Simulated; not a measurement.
# Sc2Br: one candidate of a structure search, part 3 of 4

Where does this trial cell of Sc2Br go when cell and atoms are let free?

DFT PBE, scalar-relativistic, plane waves, PAW.

**6. Final relaxation**

The end of the coarse run is the new start.

Input file input.yaml:

```yaml
crystal:
  lattice:
    - [5.0773689528, 0.0, 0.0]
    - [-2.5386844764, 4.3971304975, 0.0]
    - [0.0, 0.0, 25.98008448]
  atoms:
    - { symbol: Sc, position: [0.3333333333, 0.6666666667, 0.283603043], spin: 1.33 }
    - { symbol: Sc, position: [0.6666666667, 0.3333333333, 0.283603043], spin: 1.33 }
    - { symbol: Br, position: [0.0, 0.0, 0.3356000191] }
  periodic: [true, true, false]
basis:
  ecutwfc: 420
kpoints:
  mp_grid: { grid: [12, 12, 1] }
hamiltonian:
  xc: pbe
scf:
  occupations: { method: gaussian, width: 0.1 }
output:
  forces: true
  stress: true
  eigenvalues: true
  populations: true
  write_density: true
  write_potential: true
  elf: true
  volumetric_format: npy
magnetization:
  spin_polarized: true
relax:
  adjacent_minimum: "off"
  f_tol: 0.01
  max_steps: 80
  cell: { stress_2d_tol: 0.02 }
```

Started as:

```bash
$ dft run input.yaml --threads 1 --pin off --max-ram 2048MiB --backend cpu --events-out ev --progress --plain --runs-dir out
```

Output:

```text
Warning: where an SCF of this run starts from atoms to list the orders of its open shells, Sc (sites 0, 1, from 0) starts with 1.00 μB on its 3d shell, in the place of the 1.33 μB that the deck gives it: its open shells can hold no more by Hund's first rule. To start from spheres of the given moment, type scf.initial_density.shell_occupations: []
Warning: RAYON_NUM_THREADS=1 ignored (pool sized by the plan → 1); use --threads N
Engine: dft, aarch64-unknown-linux-gnu
Pseudopotentials: kind: paw
Pseudopotential: Sc, paw, valence charge 11, recommended cutoff 420 eV (normal), Sc.paw
Pseudopotential: Br, paw, valence charge 7, recommended cutoff 420 eV (normal), Br.paw
Functional definition: PBE
  parameter kappa = 0.804
  parameter beta = 0.06672455060314922
  exchange = pbe_x(kappa = kappa, mu = beta*pi^2/3)
  correlation = pbe_c(beta = beta)
Crystal: 3 atoms, lattice volume = 580.028 Å³
Basis set: ecut = 420 eV, 11421 PW (Γ), exchange–correlation on 72×72×360 points (8 copies of the dense FFT grid, shifted against one another)
Bands: 20, of which v1, the nominal top of the filled ones, is band 15 counted from 1 (14 counted from 0)
Symmetry: 12 space group operations
Space group: P6mm (ITA 183), of the structure as read, at distance tolerance 8.3e-5 Å
Magnetic group: BNS 183.185 (UNI 1415), of the structure as read, at distance tolerance 8.3e-5 Å
k-points: 19 of 144
Non-local potential: Sc, projectors of the file, l = 0: 3, l = 1: 2, l = 2: 3, l = 3: 1
Non-local potential: Br, projectors of the file, l = 0: 2, l = 1: 2, l = 2: 2
PAW form: soft (Blöchl's): semilocal exchange-correlation on the pseudo side does not see the compensation charge
PAW one-centre angular grid: Sc, 590 points (default); XC on 64 Gauss nodes
PAW one-centre angular grid: Br, 110 points (default); XC on 64 Gauss nodes
Initial density: superposition of atomic densities (neutral atoms: chi_scale 0, normalization atom)
Starting moments: Σ|m| = 2.66 μB on 2 of 3 sites
Initial wavefunctions: pseudopotential atomic-orbital guess
Functional: x = pbe(κ = 0.804, μ = 0.2195149727645171), c = pbe(β = 0.06672455060314922)
SCF iter   1: F=—  HF=-7052.208351 eV  |F-HF|=—  |Δ(HF+E_count)|=         —  Δρ=7.95e-3 (↑7.95e-3 ↓5.49e-3)  dr2=1.93e0  dr2_m=5.82e-2  M=2.036 μB ∫|m|=2.061 μB  β_m=0.30  ethr=3.10e-3  ⟨swp⟩=10.2  Hψ=5063  notcnv=0
Mixer restart at iter 1: flushing history
preconditioner: auto → LDOS  [metal: Δε(μ)=0.070 eV  Ē_g=3.792 eV  σ=0.100 eV  W_gap=0.35  n_scr=54 (ndim 8)  ℏωp=5.1 eV  f_vac=0.754  D(μ)=3.89/eV (n_scr^D=8)]
spin=Collinear: LDOS preconditioning applied to the charge; magnetization (m = ρ↑ − ρ↓) channel mixes plain (no charge-response kernel on spin).
SCF iter   2: F=—  HF=-7052.353461 eV  |F-HF|=—  |Δ(HF+E_count)|=   1.45e-1  Δρ=5.70e-3 (↑5.70e-3 ↓3.33e-3)  dr2=8.36e-1  dr2_m=3.29e-2  M=2.160 μB ∫|m|=2.181 μB  β_m=0.57  ethr=3.10e-3  ⟨swp⟩=2.3  Hψ=1315  notcnv=0  defer=23
SCF iter   3: F=—  HF=-7052.519520 eV  |F-HF|=—  |Δ(HF+E_count)|=   1.66e-1  Δρ=1.94e-3 (↑1.94e-3 ↓1.59e-3)  dr2=3.20e-2  dr2_m=5.42e-3  M=2.497 μB ∫|m|=2.519 μB  β_m=0.77  ethr=2.88e-3  ⟨swp⟩=2.8  Hψ=1288  notcnv=0  defer=23
SCF iter   4: F=—  HF=-7052.603635 eV  |F-HF|=—  |Δ(HF+E_count)|=         —  Δρ=1.62e-3 (↑1.62e-3 ↓1.29e-3)  dr2=7.27e-3  dr2_m=9.19e-3  M=2.805 μB ∫|m|=2.834 μB  β_m=0.77  ethr=1.10e-4  ⟨swp⟩=3.2  Hψ=1918  notcnv=0  defer=20
SCF iter   5: F=—  HF=-7052.618241 eV  |F-HF|=—  |Δ(HF+E_count)|=   1.46e-2  Δρ=1.17e-3 (↑1.17e-3 ↓8.34e-4)  dr2=3.61e-3  dr2_m=4.83e-3  M=2.967 μB ∫|m|=3.000 μB  β_m=0.88  ethr=2.51e-5  ⟨swp⟩=3.7  Hψ=1626  notcnv=0  defer=20
SCF iter   6: F=—  HF=-7052.628177 eV  |F-HF|=—  |Δ(HF+E_count)|=   9.94e-3  Δρ=7.45e-4 (↑7.45e-4 ↓5.04e-4)  dr2=2.76e-3  dr2_m=1.53e-3  M=3.182 μB ∫|m|=3.209 μB  β_m=0.94  ethr=1.24e-5  ⟨swp⟩=2.7  Hψ=1404  notcnv=0  defer=20
SCF iter   7: F=—  HF=-7052.636537 eV  |F-HF|=—  |Δ(HF+E_count)|=   8.36e-3  Δρ=3.65e-4 (↑3.65e-4 ↓2.57e-4)  dr2=8.36e-4  dr2_m=3.89e-4  M=3.422 μB ∫|m|=3.441 μB  β_m=0.97  ethr=9.53e-6  ⟨swp⟩=3.0  Hψ=1622  notcnv=0  defer=18
SCF iter   8: F=—  HF=-7052.644321 eV  |F-HF|=—  |Δ(HF+E_count)|=   7.78e-3  Δρ=3.53e-4 (↑3.53e-4 ↓2.45e-4)  dr2=5.19e-4  dr2_m=3.79e-4  M=3.635 μB ∫|m|=3.646 μB  β_m=0.36  ethr=2.88e-6  ⟨swp⟩=3.7  Hψ=1760  notcnv=0  defer=21
SCF iter   9: F=—  HF=-7052.647996 eV  |F-HF|=—  |Δ(HF+E_count)|=   3.68e-3  Δρ=1.78e-4 (↑1.78e-4 ↓1.17e-4)  dr2=2.23e-4  dr2_m=9.52e-5  M=3.764 μB ∫|m|=3.771 μB  β_m=0.96  ethr=1.79e-6  ⟨swp⟩=3.5  Hψ=1561  notcnv=0  defer=23
SCF iter  10: F=—  HF=-7052.649924 eV  |F-HF|=—  |Δ(HF+E_count)|=   1.93e-3  Δρ=7.59e-5 (↑6.68e-5 ↓7.59e-5)  dr2=1.47e-4  dr2_m=1.62e-5  M=3.872 μB ∫|m|=3.878 μB  β_m=0.98  ethr=7.68e-7  ⟨swp⟩=3.9  Hψ=1684  notcnv=0  defer=23
SCF iter  11: F=—  HF=-7052.650163 eV  |F-HF|=—  |Δ(HF+E_count)|=   2.40e-4  Δρ=5.07e-5 (↑5.07e-5 ↓4.91e-5)  dr2=1.86e-5  dr2_m=1.04e-5  M=3.873 μB ∫|m|=3.878 μB  β_m=0.98  ethr=5.06e-7  ⟨swp⟩=3.4  Hψ=1551  notcnv=0  defer=23
SCF iter  12: F=—  HF=-7052.650174 eV  |F-HF|=—  |Δ(HF+E_count)|=   1.06e-5  Δρ=2.80e-5 (↑2.80e-5 ↓2.69e-5)  dr2=2.32e-6  dr2_m=3.52e-6  M=3.895 μB ∫|m|=3.900 μB  β_m=0.97  ethr=6.40e-8  ⟨swp⟩=3.6  Hψ=1597  notcnv=0  defer=23
SCF iter  13: F=—  HF=-7052.650210 eV  |F-HF|=—  |Δ(HF+E_count)|=   3.57e-5  Δρ=1.10e-5 (↑9.76e-6 ↓1.10e-5)  dr2=5.98e-7  dr2_m=4.63e-7  M=3.879 μB ∫|m|=3.884 μB  β_m=0.89  ethr=7.99e-9  ⟨swp⟩=4.2  Hψ=1735  notcnv=0  defer=23
SCF iter  14: F=—  HF=-7052.650212 eV  |F-HF|=—  |Δ(HF+E_count)|=   2.37e-6  Δρ=6.53e-6 (↑6.53e-6 ↓6.50e-6)  dr2=9.09e-8  dr2_m=1.96e-7  M=3.879 μB ∫|m|=3.884 μB  β_m=0.87  ethr=2.06e-9  ⟨swp⟩=3.1  Hψ=1351  notcnv=0  defer=23
SCF iter  15: F=—  HF=-7052.650213 eV  |F-HF|=—  |Δ(HF+E_count)|=   9.59e-7  Δρ=1.22e-6 (↑8.41e-7 ↓1.22e-6)  dr2=7.86e-9  dr2_m=3.46e-9  M=3.881 μB ∫|m|=3.886 μB  β_m=0.92  ethr=3.14e-10  ⟨swp⟩=3.3  Hψ=1517  notcnv=0  defer=23
iter 16 did not close the SCF: its close was put off until two iterations running show no level that it waits for move by more than its bar (scf_convergence_deferred on its scf_iter line)
SCF iter  16: F=-7052.650213 eV  HF=-7052.650213 eV  |F-HF|=3.72e-8  |Δ(HF+E_count)|=   1.85e-7  Δρ=3.61e-7 (↑3.61e-7 ↓2.80e-7)  dr2=7.53e-10  dr2_m=2.72e-10  M=3.881 μB ∫|m|=3.886 μB  β_m=0.91  ethr=2.71e-11  ⟨swp⟩=16.8  Hψ=7208  notcnv=0
iter 17 did not close the SCF: its close was put off until two iterations running show no level that it waits for move by more than its bar (scf_convergence_deferred on its scf_iter line)
SCF iter  17: F=-7052.650213 eV  HF=-7052.650213 eV  |F-HF|=6.78e-9  |Δ(HF+E_count)|=   3.11e-8  Δρ=1.51e-7 (↑1.51e-7 ↓1.35e-7)  dr2=3.29e-10  dr2_m=4.29e-11  M=3.881 μB ∫|m|=3.886 μB  β_m=0.85  ethr=2.60e-12  ⟨swp⟩=7.7  Hψ=4739  notcnv=0
SCF iter  18: F=-7052.650213 eV  HF=-7052.650213 eV  |F-HF|=2.17e-9  |Δ(HF+E_count)|=   5.42e-9  Δρ=5.66e-8 (↑5.66e-8 ↓5.31e-8)  dr2=4.19e-11  dr2_m=4.26e-12  M=3.881 μB ∫|m|=3.886 μB  ethr=1.14e-12  ⟨swp⟩=7.5  Hψ=4638  notcnv=0
SCF 1 converged in 18 iterations: F = -7052.650213 eV  dr2 = 4.19e-11
relax step   1: F+E_penalty+E_count = -7052.65021310 eV  Δ(F+E_penalty+E_count) = +0.000e0 eV  max|allowed force component| = 3.103e-1 eV/Å  Δτ_max = 0.0000 Å  P = +0.175 N/m  Ω = 580.028 Å³  fix = [c, alpha, beta]  reactions: c +0.000 N/m  (18 SCF iters, dr2 threshold 1.00e-7 eV, accepted)
[... 20 lines left out ...]
relax step   2: F+E_penalty+E_count = -7052.70284187 eV  Δ(F+E_penalty+E_count) = -5.263e-2 eV  max|allowed force component| = 2.045e-1 eV/Å  Δτ_max = 0.1256 Å  P = +0.100 N/m  Ω = 589.352 Å³  energy of the carried Pulay correction = -2.014e-4 eV  fix = [c, alpha, beta]  reactions: c +0.000 N/m  (10 SCF iters, dr2 threshold 3.00e-7 eV, accepted)
[... 15 lines left out ...]
relax step   3: F+E_penalty+E_count = -7052.73217724 eV  Δ(F+E_penalty+E_count) = -2.934e-2 eV  max|allowed force component| = 7.723e-3 eV/Å  Δτ_max = 0.1937 Å  P = +0.084 N/m  Ω = 601.757 Å³  energy of the carried Pulay correction = -4.612e-4 eV  fix = [c, alpha, beta]  reactions: c +0.000 N/m  (9 SCF iters, dr2 threshold 3.00e-7 eV, accepted)
[... 13 lines left out ...]
relax step   4: F+E_penalty+E_count = -7052.73236005 eV  Δ(F+E_penalty+E_count) = -1.828e-4 eV  max|allowed force component| = 4.971e-3 eV/Å  Δτ_max = 0.0007 Å  P = +0.051 N/m  Ω = 603.099 Å³  energy of the carried Pulay correction = -4.888e-4 eV  fix = [c, alpha, beta]  reactions: c +0.000 N/m  (7 SCF iters, dr2 threshold 1.36e-8 eV, accepted)
[... 13 lines left out ...]
relax step   5: F+E_penalty+E_count = -7052.73244485 eV  Δ(F+E_penalty+E_count) = -8.481e-5 eV  max|allowed force component| = 2.457e-4 eV/Å  Δτ_max = 0.0006 Å  P = +0.008 N/m  Ω = 604.749 Å³  energy of the carried Pulay correction = -5.226e-4 eV  fix = [c, alpha, beta]  reactions: c +0.000 N/m  (7 SCF iters, dr2 threshold 4.98e-9 eV, accepted)
[... 14 lines left out ...]
relax step   6: F+E_penalty+E_count = -7052.73295886 eV  Δ(F+E_penalty+E_count) = -5.140e-4 eV  max|allowed force component| = 2.489e-4 eV/Å  Δτ_max = 0.0000 Å  P = +0.007 N/m  Ω = 604.749 Å³  fix = [c, alpha, beta]  reactions: c +0.000 N/m  stress off target by 7.22e-3 N/m on what of the cell is left free  SCF on the basis re-selected at this cell (its energy is not comparable with the rows above)  (9 SCF iters)
basis re-selected at this cell: Δ(F+E_penalty+E_count) = -5.140e-4 eV, ΔP = -0.001 N/m vs the last step (what re-selecting the basis moved, of the pressure what is left beyond the Pulay correction that the steps carried, after the strain that the cell walked since its last selection, with what the two solves' SCF thresholds leave and, on support functions, any second-order correction that the steps lacked; it is no measure of the basis error at this ecutwfc). This SCF's stress stands 7.22e-3 N/m from its target on what of the cell is left free (relax.cell.stress_2d_tol is 2.00e-2 N/m) and its largest allowed force component is 2.49e-4 eV/Å (relax.f_tol is 1.00e-2 eV/Å): within both
WARN: The output density's exchange-correlation potential varies sharply where the density is thin. Do not read a vacuum level from v_tot or v_xc, or from such a field of the output density. On a cell that repeats whose density bears no net charge and no dipole along the vacuum's axis use v_es (v_loc + v_h of the components); under efield.dipole_correction with no amplitude use v_es + v_field, which holds any external_charges[].barrier, or the levels of the report's work_function block, which leave it out; under a non-zero efield.amplitude the vacuum is tilted and has no level; on a cell that repeats and bears such a dipole with no correction it is tilted too, and efield.dipole_correction with no amplitude gives each side of its ramp a level where efield: is served; in a cell that repeats whose density bears a net charge (total_charge, or a fill off its count) it is curved and has none; of a slab under crystal.periodic whose density bears no net charge use v_es, which has a level on each side, short of where the two are joined; of another it falls or rises all the way out and has none; of a slab beside external_charges read slab_vacuum_level instead, which it has where they leave it neutral. The grid or the basis barely resolves most such structure, and the values can differ between equally converged runs; as a rule a tighter scf.convergence.dr2_threshold does not remove it. Where the density itself ripples (under the LDA too) a higher basis.ecutwfc lessens it. The files hold the spikes' plane waves up to the density's cutoff. Files: v_tot_of_output_density and the like, and their columns of v_z.tsv (output.write_potential); v_xc_of_output_density and the like, and their columns of v_comp_z.tsv (output.write_potential_components). Measured: with its Gaussian average of σ = 0.25 Å subtracted twice, the exchange-correlation potential is over 0.1 eV at 52 of the grid points where the equally averaged density (valence and model cores) is under 1e-3 e/Å³, and 0.173 eV at the most among them, at an averaged density of 5.2e-10 e/Å³. The input density's (outcome.potential() and, of a run that writes arrays, v_tot and v_xc) is over 0.1 eV, so measured, at 10 points of its own thin density, 0.163 eV at the most. See output.write_potential in the manual, Limitations
SCF converged after 9 iterations
Magnetization: 4.3397 μB (16.6699 up, 12.3301 down)
Absolute magnetization: 4.3412 μB (∫|ρ↑−ρ↓|, with the PAW one-centre terms)
Spin contamination: 0.0165 ħ² per cell (⟨S²⟩ above its minimum at these occupations)
Per-site moments (μB) at R_I (Å): [(1.2870000605089278, 1.2347105770844107), (1.287000060508928, 1.2347105770844107), (0.07705005503506375, 1.2860284419094354)]
Free energy (F): -7052.732959 eV
Harris-Foulkes:  -7052.732959 eV  (|F-HF|=6.55e-11)
Internal energy: -7052.707614 eV  (E = F + TS)
E sigma→0 (E₀):  -7052.720287 eV
Entropy (-TS):   -0.025344 eV (-8.448 meV/atom)
Fermi energy:    -3.247982 eV
--- Per-component energies (eV) ---
  E_band       = -702.170189
  E_kinetic    = 657.047984
  E_local      = -20850.469343  (includes V_loc(G=0)·N_el)
  E_nonlocal   = 244.652888
  E_hartree    = 9927.511066
  E_xc         = -471.050560
  E_vxc        = -359.239152  (∫ρ·V_xc dr)
  E_paw        = -4161.181592  (= ΣΔE_a)
  E_vpaw       = -249.184707  (= ΣTr[D̂ρ^β])
  E_aug_tail   = 0.000022  (compensation charges beyond the density's cutoff)
  E_ewald      = 7600.781921
  E_smearing   = -0.025344  (= −TS)
  E_closure    = -0.000000  (closes the sum)
  Σ components = -7052.732959   (vs F -7052.732959, Δ=0.00e0)
--- Forces (eV/Å), atoms counted from 1 ---
  atom   1  Sc    -0.00000000    -0.00000000    -0.00012432
  atom   2  Sc    -0.00000000     0.00000000    -0.00012432
  atom   3  Br    -0.00000000    -0.00000000     0.00024900
  max |Σ_I F_I| component: 3.54e-7 eV/Å
--- 2D stress c σ (N/m, compression-positive) ---
        0.007219      -0.000000       0.000000
        0.000000       0.007219       0.000000
        0.000000       0.000000       0.000000
  P = ½ c Tr σ = 0.0072 N/m
--- Band table (eV; the first three rows and the last of 38) ---
  k-point 0 ↑: bands = ["-53.4903", "-53.4031", "-32.2768", "-32.2768", "-32.2684", "-32.1845", "-31.9517", "-31.9517", "-20.1064", "-8.7403", "-8.7403", "-8.3215", "-5.6001", "-3.5096", "-3.5096", "-3.2231", "-3.2231", "-3.0543", "-2.4643", "-2.1863"]
  k-point 1 ↑: bands = ["-53.4890", "-53.4045", "-32.2789", "-32.2728", "-32.2672", "-32.1858", "-31.9560", "-31.9495", "-20.1032", "-8.8153", "-8.7381", "-8.2853", "-5.4808", "-3.5637", "-3.5420", "-3.2501", "-3.2373", "-3.0362", "-2.5344", "-2.1066"]
  k-point 2 ↑: bands = ["-53.4852", "-53.4083", "-32.2844", "-32.2635", "-32.2616", "-32.1895", "-31.9683", "-31.9438", "-20.0946", "-8.9722", "-8.7321", "-8.2171", "-5.1732", "-3.7253", "-3.6108", "-3.3210", "-3.2726", "-2.9412", "-2.6722", "-1.9144"]
  k-point 18 ↓: bands = ["-52.4424", "-52.4424", "-31.3612", "-31.3612", "-31.1849", "-30.9958", "-30.9958", "-30.8065", "-20.0023", "-8.7584", "-8.7584", "-7.9078", "-2.6819", "-2.6819", "-2.3157", "-2.2021", "-1.8424", "-1.8424", "-1.6447", "-1.6447"]
--- Relaxed structure (5 steps of the walk, 5 accepted, 1 SCFs on fresh bases) ---
  F+E_penalty+E_count = -7052.73295886 eV   max|allowed force component| = 2.489e-4 eV/Å   (the final SCF, on the basis selected at the relaxed cell)
  cell:  # Å, volume = 604.7486 Å³
    - [5.184439884007002, 6.240948049720276e-69, 0.0]
    - [-2.592219942003501, 4.489856643943312, 0.0]
    - [0.0, 0.0, 25.98008448]
  atoms:
    - { symbol: Sc, position: [0.3333333333333333, 0.6666666666666666, 0.2897483985928574] }
    - { symbol: Sc, position: [0.6666666666666666, 0.3333333333333333, 0.2897483985928574] }
    - { symbol: Br, position: [-2.0709313046650587e-35, -2.4333166387081272e-36, 0.3233093079142852] }
--- Löwdin populations: 3 sites ---
  site symbol       q [e]    m [muB]
     0     Sc     10.6758     2.0090
     1     Sc     10.6758     2.0090
     2     Br      7.3494     0.0647
  spilling = 0.010314 (of n_electrons = 29.000000)
```

Wall time 5.2 min (1 thread of Arm Neoverse V2, shared host); peak memory 0.89 GiB.

The steps of the relaxation:

```tsv
step	energy from step 1 (eV/cell)	largest force component (eV/Å)	area (Å²)
1	0.0000	0.3103	22.326
2	-0.0526	0.2045	22.685
3	-0.0820	0.0077	23.162
4	-0.0821	0.0050	23.214
5	-0.0822	0.0002	23.277
6	-0.0827	0.0002	23.277
```

Step 1 is the start. The plane-wave basis is chosen anew at step 6, where the geometry repeats and the energy can jump.

```tsv
	before	after
a (Å)	5.077	5.184
b (Å)	5.077	5.184
γ (°)	120.0	120.0
area (Å²/atom)	7.44	7.76
thickness between outermost nuclei (Å)	1.35	0.87
shortest distance (Å)	2.931	2.993
layer group	p6mm (No. 77)	p6mm (No. 77)
```

Per atom:

```tsv
atom	moment in the atom's sphere (μB)	Löwdin electrons
Sc1	1.29	10.68
Sc2	1.29	10.68
Br3	0.08	7.35
```

The Löwdin counts miss 0.30 of the 29 electrons, which the atomic orbitals do not span, so they are no charges.

Density in a lattice plane of the grid's cell (edges 5.18 and 5.18 Å, at 0.290 of the third edge), which holds Sc.

Values in e/Å³, 12 rows by 12 columns:
```
0.66 0.39 0.17 0.11 0.15 0.25 0.24 0.14 0.10 0.17 0.39 0.65
0.31 0.17 0.11 0.21 0.89 1.55 0.76 0.17 0.10 0.17 0.30 0.39
0.14 0.11 0.21 1.72 5.16 5.18 1.44 0.18 0.10 0.13 0.17 0.17
0.11 0.15 0.89 5.16 7.42 5.18 0.76 0.14 0.11 0.10 0.10 0.10
0.15 0.25 1.55 5.18 5.18 1.59 0.24 0.15 0.14 0.18 0.17 0.14
0.18 0.24 0.76 1.44 0.76 0.24 0.18 0.24 0.76 1.44 0.76 0.24
0.15 0.14 0.17 0.18 0.14 0.15 0.24 1.59 5.18 5.18 1.55 0.25
0.11 0.10 0.10 0.10 0.11 0.14 0.76 5.18 7.42 5.16 0.89 0.15
0.14 0.17 0.17 0.13 0.10 0.18 1.44 5.18 5.16 1.72 0.21 0.11
0.31 0.39 0.30 0.17 0.10 0.17 0.76 1.55 0.89 0.21 0.11 0.17
0.66 0.65 0.39 0.17 0.10 0.14 0.24 0.25 0.15 0.11 0.17 0.39
0.86 0.66 0.31 0.14 0.11 0.15 0.18 0.15 0.11 0.14 0.31 0.66
```
Columns run along the first of these edges and rows up along the second, over one cell in 12 and 12 even steps from the bottom left corner. Atoms in the plane (fractional): Sc at (0.33, 0.67), Sc at (0.67, 0.33).

ELF in the same plane.

Values, 12 rows by 12 columns:
```
0.86 0.77 0.46 0.16 0.16 0.26 0.26 0.16 0.16 0.46 0.77 0.86
0.71 0.46 0.12 0.11 0.43 0.58 0.44 0.08 0.12 0.46 0.71 0.77
0.35 0.16 0.11 0.61 0.60 0.65 0.66 0.08 0.15 0.33 0.46 0.46
0.30 0.16 0.43 0.60 0.11 0.63 0.44 0.17 0.27 0.15 0.12 0.16
0.45 0.26 0.58 0.65 0.63 0.58 0.26 0.43 0.17 0.08 0.08 0.16
0.52 0.26 0.44 0.66 0.44 0.26 0.52 0.26 0.44 0.66 0.44 0.26
0.45 0.16 0.08 0.08 0.17 0.43 0.26 0.58 0.63 0.65 0.58 0.26
0.30 0.16 0.12 0.15 0.27 0.17 0.44 0.63 0.11 0.60 0.43 0.16
0.35 0.46 0.46 0.33 0.15 0.08 0.66 0.65 0.60 0.61 0.11 0.16
0.71 0.77 0.71 0.46 0.12 0.08 0.44 0.58 0.43 0.11 0.12 0.46
0.86 0.86 0.77 0.46 0.16 0.16 0.26 0.26 0.16 0.16 0.46 0.77
0.88 0.86 0.71 0.35 0.30 0.45 0.52 0.45 0.30 0.35 0.71 0.86
```
Columns run along the first of these edges and rows up along the second, over one cell in 12 and 12 even steps from the bottom left corner. Atoms in the plane (fractional): Sc at (0.33, 0.67), Sc at (0.67, 0.33).

Both are smooth fields of the valence electrons: close to the nuclei they are not physical.

Spin density (up less down) in a lattice plane of the grid's cell (edges 5.18 and 5.18 Å, at 0.290 of the third edge), which holds Sc.

Ten even steps from ' ' (0.00 e/Å³) to '@' (0.71 e/Å³):
```
                  ............                  
                ............                    
                ............                    
            ..::::::::::::..                    
          ..::==++**++==::..                    
        ..::++##@@@@##==::..                    
  ........--**@@@@##==::......                  
........::--++%%##==::..........              ..
........::--==++--::............................
..........::::::..................::::::........
..............................::--++==--::......
....              ..........::==##%%++--::......
                    ......::==##@@@@**--........
                      ..::==##@@@@##++::..      
                      ..::==++**++==::..        
                      ..::::::::::::..          
                      ............              
                      ............              
                    ............                
                  ..............                
```
Columns run along the first of these edges and rows up along the second, over one cell in 24 and 20 even steps from the bottom left corner. Atoms in the plane (fractional): Sc at (0.33, 0.67), Sc at (0.67, 0.33).

Outside the cores ELF peaks at 0.91 in the shell around Br, 0.8 Å from Br; 0.91 outside the outer layer, 2.0 Å from Sc.

(Part 3 of 4 ends here.)
